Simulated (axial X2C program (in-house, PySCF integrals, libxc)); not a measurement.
# SnGe: from the state search to constants, part 2 of 2

Computed with an in-house X2C program for linear molecules on PySCF integrals; all-electron X2C, Sn dyall-cv3z, Ge dyall-cv3z. The steps go on from the part before.

## (9) PBE0, 2c

State followed: Ω = 1 (excess of +ω over −ω: ω = -1/2, ω = 3/2). The scan is laid around 2.574 Å, a first estimate of the minimum, and this SCF restarts from the orbitals of the search.

The SCF at the reference distance of 2.574 Å:

```text
two-component X2C + atomic mean field  PBE0
basis functions 237  fitting functions 1265  grid points 5804
iter        total energy     max residual
   1      -8270.962932806     1.41e+00
   2      -8271.569230216     8.01e-03
   3      -8271.568834816     1.34e-02
   4      -8271.570698938     2.01e-03
   5      -8271.570736853     1.39e-03
   6      -8271.570774264     2.18e-04
   7      -8271.570776348     8.10e-05
   8      -8271.570776698     1.22e-05
   9      -8271.570776735     9.55e-06
  10      -8271.570776766     6.20e-06
  11      -8271.570776785     2.17e-06
  12      -8271.570776788     6.16e-07
  13      -8271.570776788     4.92e-07
converged
one-electron -12063.41078317  Coulomb 3713.35517477  exact exchange -60.57958236  xc functional -185.63188115  nuclear repulsion 328.93688324  atomic mean-field constant -4.24058813
```

Along the bond, energies from the lowest point:

```
R (Å)  E (eV)  μ (D)  HOMO (eV)  LUMO (eV)  iterations
2.239  0.6751  -0.61      -5.72      -3.83          32
2.342  0.3139  -0.54      -5.35      -3.64          14
2.420  0.1244  -0.56      -5.32      -3.53          14
2.497  0.0261  -0.58      -5.31      -3.44          14
2.574  0.0000  -0.60      -5.30      -3.35          13
2.664  0.0396  -0.63      -5.28      -3.26          13
2.754  0.1351  -0.65      -5.26      -3.18          13
2.870  0.3140  -0.69      -5.22      -3.09          13
3.012  0.5835  -0.75      -5.16      -3.00          15
3.217  1.0056  -0.88      -5.07      -3.05          17
```

Dipoles are positive if Ge is the positive end.

Outer spinors at the reference distance:

```tsv
ω	occupied	ε (eV)	atomic character	λ mixture
-3/2	yes	-29.01	100% Sn d	87% δ, 13% π
3/2	yes	-28.93	100% Sn d	83% δ, 17% π
-1/2	yes	-28.80	100% Sn d	64% π, 36% σ
1/2	yes	-28.77	100% Sn d	59% π, 41% σ
5/2	yes	-28.05	100% Sn d	100% δ
-5/2	yes	-27.94	100% Sn d	100% δ
3/2	yes	-27.84	100% Sn d	83% π, 17% δ
-3/2	yes	-27.80	100% Sn d	87% π, 13% δ
-1/2	yes	-27.77	100% Sn d	64% σ, 36% π
1/2	yes	-27.76	100% Sn d	59% σ, 41% π
1/2	yes	-14.53	54% Ge s, 30% Sn s, 8% Sn p	100% σ
-1/2	yes	-13.37	53% Ge s, 32% Sn s, 7% Sn p	100% σ
1/2	yes	-10.95	49% Sn s, 26% Ge s, 13% Ge p	100% σ
-1/2	yes	-10.20	47% Sn s, 27% Ge s, 13% Ge p	100% σ
-1/2	yes	-5.98	48% Sn p, 47% Ge p, 2% Sn d	99% π, 1% σ
3/2	yes	-5.79	52% Ge p, 42% Sn p, 3% Sn d	100% π
1/2	yes	-5.66	44% Ge p, 44% Sn p, 6% Sn s	98% σ, 2% π
-1/2	yes	-5.30	47% Ge p, 42% Sn p, 6% Sn s	98% σ, 2% π
1/2	no	-3.35	55% Sn p, 42% Ge p	98% π, 2% σ
-3/2	no	-3.17	52% Sn p, 45% Ge p	100% π
-1/2	no	-2.41	47% Sn p, 43% Ge p, 5% Sn d	98% π, 2% σ
3/2	no	-2.22	51% Sn p, 39% Ge p, 5% Sn d	100% π
```

PBE0 fields in the half plane through the axis: z from -2.4 to 4.8 Å across, distance from the axis 0.15 to 2.25 Å upwards; Sn lies at z = 0 and Ge at z = 2.574 Å; the ELF is damped to zero where the density is low.

log10 density (e/bohr³). Ten even steps from '0' (-4.01 ) to '9' (1.82 ):
```
0001111122211111111111000
0011222222222222222211100
0112223333333333333222110
1122333333333333333332211
1223344444444444444433221
1233445555544444555443321
2233456777554455776543322
2233456797654456887544322
```

ELF. Ten even steps from '0' (0.00 ) to '9' (0.94 ):
```
0001222222233332222110000
0124555443445543334433100
1357776544456654556666420
3688876444456665567888752
5899864322356764446899874
7999842343236752112699986
8999734787326732562389998
8999636484625615636279998
```

No constants are quoted: fits of two degrees disagree.

## (10) HF, 2c

The SCF at the reference distance of 2.574 Å:

```text
two-component X2C + atomic mean field  HF
basis functions 237  fitting functions 1265  grid points 5804
iter        total energy     max residual
   1      -8267.677642721     2.36e-01
   2      -8267.716157908     7.48e-03
   3      -8267.717744806     7.79e-03
   4      -8267.718143596     1.93e-03
   5      -8267.718370986     1.85e-03
   6      -8267.718549952     1.78e-03
   7      -8267.718696034     1.73e-03
   8      -8267.719013729     1.58e-03
   9      -8267.719640576     1.08e-03
  10      -8267.719926700     5.87e-04
  11      -8267.719998140     3.12e-04
  12      -8267.720018909     2.64e-04
  13      -8267.720018289     1.54e-04
  14      -8267.720023687     1.05e-04
  15      -8267.720025783     7.75e-05
  16      -8267.720028067     7.66e-05
  17      -8267.720029921     6.82e-05
  18      -8267.720031334     2.66e-05
  19      -8267.720031758     9.48e-06
  20      -8267.720031804     5.48e-06
  21      -8267.720031810     3.61e-06
  22      -8267.720031813     2.42e-06
  23      -8267.720031813     2.55e-06
  24      -8267.720031813     2.26e-06
converged
one-electron -12062.47015073  Coulomb 3712.55370683  exact exchange -242.49988302  xc functional 0.00000000  nuclear repulsion 328.93688324  atomic mean-field constant -4.24058813
```

No constants are quoted: the dipole of the solution doesn't run smoothly along the scan, a sign that its character may change, so the fit is set aside.

## (11) PBE50, 2c

Output at 2.574 Å:

```text
two-component X2C + atomic mean field  PBE50
basis functions 237  fitting functions 1265  grid points 5804
iter        total energy     max residual
   1      -8271.665075778     7.89e-02
   2      -8271.669942894     7.08e-03
   3      -8271.669959771     8.78e-03
   4      -8271.670211924     3.13e-04
   5      -8271.670219443     2.56e-04
   6      -8271.670223591     2.18e-04
   7      -8271.670227412     1.59e-04
   8      -8271.670230302     8.29e-05
   9      -8271.670231288     2.85e-05
  10      -8271.670231418     5.87e-06
  11      -8271.670231426     4.78e-06
  12      -8271.670231429     2.83e-06
  13      -8271.670231430     1.38e-06
converged
one-electron -12063.87437851  Coulomb 3713.88089370  exact exchange -121.20188582  xc functional -125.17115591  nuclear repulsion 328.93688324  atomic mean-field constant -4.24058813
```

Re = 2.533 Å, ωe = 253.6 cm⁻¹, Be = 0.05747 cm⁻¹, De = 2.39 eV, μ = -0.64 D.

## (12) MP2 and beyond, 2c

Correlated methods: 8 electrons correlated (frozen shells, counted by type: Sn 4 s, 3 p, 2 d; Ge 3 s, 2 p, 1 d), 296 virtual spinors in MP2, 90 natural virtuals in coupled cluster.

Output of the correlated part at 2.574 Å:

```text
correlated 8  virtual 296  natural virtual 90  E(MP2) -0.133604014  MP2 remainder -0.004063437
iter   CCSD correlation   residual
   1     -0.147413871   1.29e-01
   2     -0.154919943   5.88e-02
   3     -0.156040938   3.18e-02
   4     -0.157159726   2.39e-02
   5     -0.157917409   1.55e-02
   6     -0.158163854   7.12e-03
   7     -0.158279086   3.61e-03
   8     -0.158269978   2.08e-03
   9     -0.158273114   1.25e-03
  10     -0.158276598   6.95e-04
  11     -0.158283006   4.14e-04
  12     -0.158283576   2.99e-04
  13     -0.158283205   2.28e-04
  14     -0.158281622   1.60e-04
  15     -0.158281749   1.04e-04
  16     -0.158282598   6.47e-05
  17     -0.158283400   4.05e-05
  18     -0.158284111   2.72e-05
  19     -0.158284555   1.76e-05
  20     -0.158284875   1.14e-05
  21     -0.158285022   6.85e-06
  22     -0.158285103   4.35e-06
  23     -0.158285133   2.84e-06
  24     -0.158285147   2.08e-06
(T) -0.009024575  T1 0.0984  D1 0.2598  max T2 0.100
```

MP2: No constants are quoted: the dipole of the HF reference doesn't run smoothly along the scan, a sign that its character may change, so the fit is set aside.

CCSD: No constants are quoted: the dipole of the HF reference doesn't run smoothly along the scan, a sign that its character may change, so the fit is set aside.

CCSD(T): No constants are quoted: the dipole of the HF reference doesn't run smoothly along the scan, a sign that its character may change, so the fit is set aside.

## (13) A higher determinant, 2c

State: Ω = 2 (excess of +ω over −ω: ω = 1/2, ω = 3/2).

Output at the reference distance:

```text
two-component X2C + atomic mean field  PBE0
basis functions 237  fitting functions 1265  grid points 5804
iter        total energy     max residual
   1      -8270.958550114     1.41e+00
   2      -8271.559202829     8.90e-03
   3      -8271.557825365     1.37e-02
   4      -8271.560587851     4.61e-03
   5      -8271.560872932     2.37e-03
   6      -8271.561006537     4.24e-04
   7      -8271.561013032     2.12e-04
   8      -8271.561014608     9.75e-05
   9      -8271.561015670     6.13e-05
  10      -8271.561017974     5.39e-05
  11      -8271.561018866     1.35e-05
  12      -8271.561018942     1.34e-05
  13      -8271.561018995     1.04e-05
  14      -8271.561019047     2.92e-06
  15      -8271.561019050     4.04e-07
  16      -8271.561019050     2.61e-07
converged
one-electron -12062.65187632  Coulomb 3712.57075294  exact exchange -60.56904023  xc functional -185.60715056  nuclear repulsion 328.93688324  atomic mean-field constant -4.24058813
```

```
R (Å)  E above the lowest PBE0 point (eV)
2.239                               0.522
2.342                               0.269
2.420                               0.200
2.497                               0.206
2.574                               0.266
2.664                               0.380
2.754                               0.520
2.870                               0.717
3.012                               0.965
```

Re = 2.451 Å, ωe = 255.9 cm⁻¹, ωexe = 0.956 cm⁻¹, Be = 0.06139 cm⁻¹, μ = -0.67 D.

## (14) The 2c curves together

Energy (eV) of the followed determinant, 2c, from each level's lowest point:

```
R (Å)   PBE0  HF (dipole not smooth)  MP2 (HF's dipole not smooth)  CCSD (HF's dipole not smooth)  CCSD(T) (HF's dipole not smooth)  PBE50
2.239  0.675                   0.740                         0.723                            n/a                               n/a  0.610
2.342  0.314                   0.314                         0.278                          0.345                             0.369  0.235
2.420  0.124                   0.128                         0.084                          0.141                             0.160  0.071
2.497  0.026                   0.031                         0.000                          0.032                             0.042  0.000
2.574  0.000                   0.000                         0.004                          0.000                             0.000  0.001
2.664  0.040                   0.020                         0.087                          0.039                             0.027  0.073
2.754  0.135                   0.078                         0.218                          0.138                             0.115  0.198
2.870  0.314                   0.181                         0.416                          0.319                             0.287  0.410
3.012  0.584                   0.323                         0.678                            n/a                               n/a  0.701
3.217  1.006                   0.514                         1.044                            n/a                               n/a  1.101
```

Time for the job: 3.4 min (1 thread of Arm Neoverse V2, shared host); peak memory 0.63 GiB.

## (15) What came out

This closing draws on all 2 parts.

Lowest determinant that the search found at its distance, spin-free: M_S = 1, Λ = 0 (beyond closed shells: π+α, π-α).

Lowest determinant that the search found at its distance, 2c: Ω = 1 (excess of +ω over −ω: ω = -1/2, ω = 3/2).

| Hamiltonian | level | Re (Å) | ωe (cm⁻¹) | De (eV) | μ (D) |
| --- | --- | --- | --- | --- | --- |
| spin-free | PBE0 | 2.566 | 241.8 | 2.62 | -0.59 |
| spin-free | HF | 2.535 | 266.5 | 1.04 | -0.72 |
| spin-free | MP2 | 2.587 | 237.1 | 2.27 | n/a |
| spin-free | CCSD | 2.582 | 242.2 | 2.20 | n/a |
| spin-free | CCSD(T) | 2.599 | 233.3 | 2.36 | n/a |
| spin-free | PBE50 | 2.530 | 258.6 | 2.42 | -0.63 |
| 2c | PBE50 | 2.533 | 253.6 | 2.39 | -0.64 |

Dipoles are positive if Ge is the positive end. No constants: 2c PBE0 (fits of two degrees disagree); 2c HF (the dipole of the solution doesn't run smoothly along the scan, a sign that its character may change, so the fit is set aside); 2c MP2 (the dipole of the HF reference doesn't run smoothly along the scan, a sign that its character may change, so the fit is set aside); 2c CCSD (the dipole of the HF reference doesn't run smoothly along the scan, a sign that its character may change, so the fit is set aside); 2c CCSD(T) (the dipole of the HF reference doesn't run smoothly along the scan, a sign that its character may change, so the fit is set aside).

Time per point (s) on 1 thread of Arm Neoverse V2, shared host (2c runs); the times are rough: PBE50 2.1.

At PBE50, going from spin-free to two-component changes Re by +3 mÅ, ωe by -1.9 %; the spin-free picture holds up (part of it comes from the scalar share of the two-electron terms). It costs about 2.3 times the time. De moves by -0.03 eV; both De rest on single-determinant atoms, which can miss part of an open shell's spin–orbit lowering.

De refers to Sn + Ge, each in the lowest determinant found, which need not be this curve's own limit. Each curve is one determinant whose occupation by symmetry is held fixed; it was picked as the lowest of a PBE0 search that is not exhaustive. Dissociation energies refer to the lowest single-determinant-based atoms at the same level and basis. Density functionals use the spin component along the axis (collinear). Coupled cluster ran in a truncated set of natural virtual spinors; the MP2 energy of the rest was added. With several unpaired electrons one determinant need not be a pure state. With the outer-core shells frozen, correlated bond lengths of heavy atoms tend to come out a few hundredths of an ångström too long.
